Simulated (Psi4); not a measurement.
**UCCSD/def2-SVP (ints tolerance 1e-10, sweep point 5) run of SiCNF2 (SMILES N#C[Si](F)F)**

What is the vertical electron affinity of SiCNF2 at UCCSD/def2-SVP (ints tolerance 1e-10, sweep point 5)? 

Program for the calculation: Psi4 1.11.

4 further runs of the same task are left out: 4 set aside as unsound or not needed. Runs told in other sessions of the task aren't counted.

### 1 The structure to begin with

SiCNF2: 5 atoms, total charge 0, spin state doublet. SMILES: `N#C[Si](F)F`. The coordinates come from a PBE0-D4/def2-TZVP relaxation.

Bond lengths: N1–C2 1.152 Å, C2–Si3 1.842 Å, Si3–F4 1.580 Å, Si3–F5 1.580 Å. Angles: N1–C2–Si3 172.4°, C2–Si3–F4 107.6°, C2–Si3–F5 107.6°, F4–Si3–F5 108.8°.

### 2 The energy at UCCSD/def2-SVP (ints tolerance 1e-10, sweep point 5)

Input file calc.dat:

```
memory 1.6 GB

molecule geom {
  0 2
  N      2.69493843    -2.08587970     2.57815335
  C      1.40406651    -1.07034088     1.14800862
  Si    -0.36433920     0.40459036    -1.46170316
  F     -3.12863057    -0.72263127    -1.43146754
  F     -0.51192681     3.33517764    -0.91141491
  units au
  symmetry c1
}

set globals {
  basis def2-SVP
  reference uhf
  puream true
  scf_type direct
  num_frozen_docc 9
  ints_tolerance 1e-10
  maxiter 100
}

energy("ccsd")
```

The run is started by

```sh
$ psi4 -i calc.dat -o calc.out -n 1
```

calc.out, cut to the lines that bear on the results:

```text
[...]
  Running in c1 symmetry.
[...]
  Nuclear repulsion =  200.026103029571544
[...]
  Multiplicity = 2
[...]
  Nalpha       = 23
  Nbeta        = 22
[...]
    Number of basis functions: 74
[...]
   @DF-UHF iter   1:  -579.71785436068149   -1.18127e+00   6.87075e-03 DIIS/ADIIS
[...]
   @UHF iter  31:  -579.87171114033310   -1.47793e-12   9.59634e-09 DIIS
[...]
   @S^2 Observed:                7.596651293E-01
[...]
    Orbital Energies [Eh]
    ---------------------
    Alpha Occupied:
       1A    -68.915413     2A    -26.330227     3A    -26.330178
       4A    -15.621485     5A    -11.287690     6A     -6.276434
       7A     -4.390766     8A     -4.384881     9A     -4.383495
      10A     -1.628533    11A     -1.608571    12A     -1.243424
      13A     -0.863759    14A     -0.768717    15A     -0.763503
      16A     -0.739116    17A     -0.707466    18A     -0.691345
      19A     -0.684860    20A     -0.593877    21A     -0.523732
      22A     -0.513184    23A     -0.424629
    Alpha Virtual:
      24A      0.087901    25A      0.095355    26A      0.203176
[...]
  @UHF Final Energy:  -579.87171114033310
   => Energetics <=
    Nuclear Repulsion Energy =            200.0261030295715443
    One-Electron Energy =               -1201.0927176292243530
    Two-Electron Energy =                 421.1949034593196188
    Total Energy =                       -579.8717111403332183
  UHF NO Occupations:
  HONO-2 :   21  A 1.9995774
  HONO-1 :   22  A 1.9961277
  HONO-0 :   23  A 1.0000000
  LUNO+0 :   24  A 0.0038723
  LUNO+1 :   25  A 0.0004226
[...]
 Multipole Moments:
 ------------------------------------------------------------------------------------
     Multipole            Electronic (a.u.)      Nuclear  (a.u.)        Total (a.u.)
 ------------------------------------------------------------------------------------
 L = 1.  Multiply by 2.5417464519 to convert [e a0] to [Debye]
 Dipole X            :         -1.6312098            1.5428249           -0.0883849
 Dipole Y            :          1.2791964           -1.0932037            0.1859927
 Dipole Z            :         -1.7736928            0.7669656           -1.0067272
 Magnitude           :                                                    1.0275723
[...]
      * MP2 total energy                      = -580.584177161547927
[...]
      * CCSD total energy                     = -580.594996217502057
[...]
```

It took 36 s on 1 thread of Intel Xeon at 2.60GHz (Ice Lake), shared host; peak memory 0.41 GiB.

### 3 The singlet anion at the same level

Input file input.inp:

```
memory 1600 mb

molecule {
  -1 1
  N      2.69493843    -2.08587970     2.57815335
  C      1.40406651    -1.07034088     1.14800862
  Si    -0.36433920     0.40459036    -1.46170316
  F     -3.12863057    -0.72263127    -1.43146754
  F     -0.51192681     3.33517764    -0.91141491
  units bohr
  symmetry c1
}

set {
  puream          true
  scf_type        direct
  num_frozen_docc 9
  ints_tolerance  1e-10
  maxiter         60
}

energy('ccsd/def2-SVP')
print_variables()
```

The run is started by

```sh
$ psi4 -n 1 input.inp input.out
```

input.out, cut to the lines that bear on the results:

```text
[...]
  Running in c1 symmetry.
[...]
  Nuclear repulsion =  200.026103029571544
[...]
  Multiplicity = 1
[...]
  Nalpha       = 23
  Nbeta        = 23
[...]
    Number of basis functions: 74
[...]
   @DF-RHF iter   1:  -579.76461512834658   -1.22803e+00   6.71848e-03 DIIS/ADIIS
[...]
   @RHF iter  20:  -579.89789567298089   -2.04636e-12   6.87351e-09 DIIS
[...]
    Orbital Energies [Eh]
    ---------------------
    Doubly Occupied:
       1A    -68.595197     2A    -26.085955     3A    -26.085906
       4A    -15.392233     5A    -11.070923     6A     -5.959228
       7A     -4.070331     8A     -4.068895     9A     -4.066133
      10A     -1.386902    11A     -1.367837    12A     -1.025605
      13A     -0.614192    14A     -0.529668    15A     -0.524977
      16A     -0.496971    17A     -0.470755    18A     -0.457752
      19A     -0.451433    20A     -0.378191    21A     -0.309842
      22A     -0.302420    23A     -0.062800
[...]
  @RHF Final Energy:  -579.89789567298089
   => Energetics <=
    Nuclear Repulsion Energy =            200.0261030295715443
    One-Electron Energy =               -1212.2997025677391321
    Two-Electron Energy =                 432.3757038651866083
    Total Energy =                       -579.8978956729808942
[...]
 Multipole Moments:
 ------------------------------------------------------------------------------------
     Multipole            Electronic (a.u.)      Nuclear  (a.u.)        Total (a.u.)
 ------------------------------------------------------------------------------------
 L = 1.  Multiply by 2.5417464519 to convert [e a0] to [Debye]
 Dipole X            :         -2.4608858            1.5428249           -0.9180609
 Dipole Y            :          1.6361504           -1.0932037            0.5429467
 Dipole Z            :         -0.3844995            0.7669656            0.3824661
 Magnitude           :                                                    1.1330964
[...]
      * MP2 total energy                      = -580.625883263657897
[...]
      * CCSD total energy                     = -580.641504981185335
[...]
```

Wall time 19 s (1 thread of Intel Xeon at 2.60GHz (Ice Lake), shared host); peak memory 0.35 GiB.

### 4 What came out

At UCCSD/def2-SVP (ints tolerance 1e-10, sweep point 5), 9 core orbitals frozen:

| quantity | value |
| --- | --- |
| doublet SiCNF2: total energy | -580.59500 Eh |
| doublet SiCNF2: HOMO energy (Hartree–Fock orbitals) (highest over α and β) | -11.55 eV |
| doublet SiCNF2: LUMO energy (Hartree–Fock orbitals) (lowest over α and β) | 0.13 eV |
| doublet SiCNF2: correlation energy (9 core orbitals frozen) | -723.3 mEh |
| doublet SiCNF2: ⟨S²⟩ of the reference determinant | 0.760 |
| doublet SiCNF2: T1 diagnostic | 0.023 |
| singlet anion: total energy | -580.64150 Eh |
| singlet anion: HOMO energy (Hartree–Fock orbitals) | -1.71 eV |
| singlet anion: LUMO energy (Hartree–Fock orbitals) | 8.80 eV |
| singlet anion: HOMO–LUMO gap (to an unbound level, set by the basis) | 10.51 eV |
| singlet anion: correlation energy (9 core orbitals frozen) | -743.6 mEh |
| singlet anion: T1 diagnostic | 0.013 |
| vertical electron affinity (to the singlet anion) | 1.266 eV |

In words: At fixed nuclei the extra electron is bound by 1.27 eV (122 kJ/mol). The basis has no diffuse functions, so the error can be as large as this value.
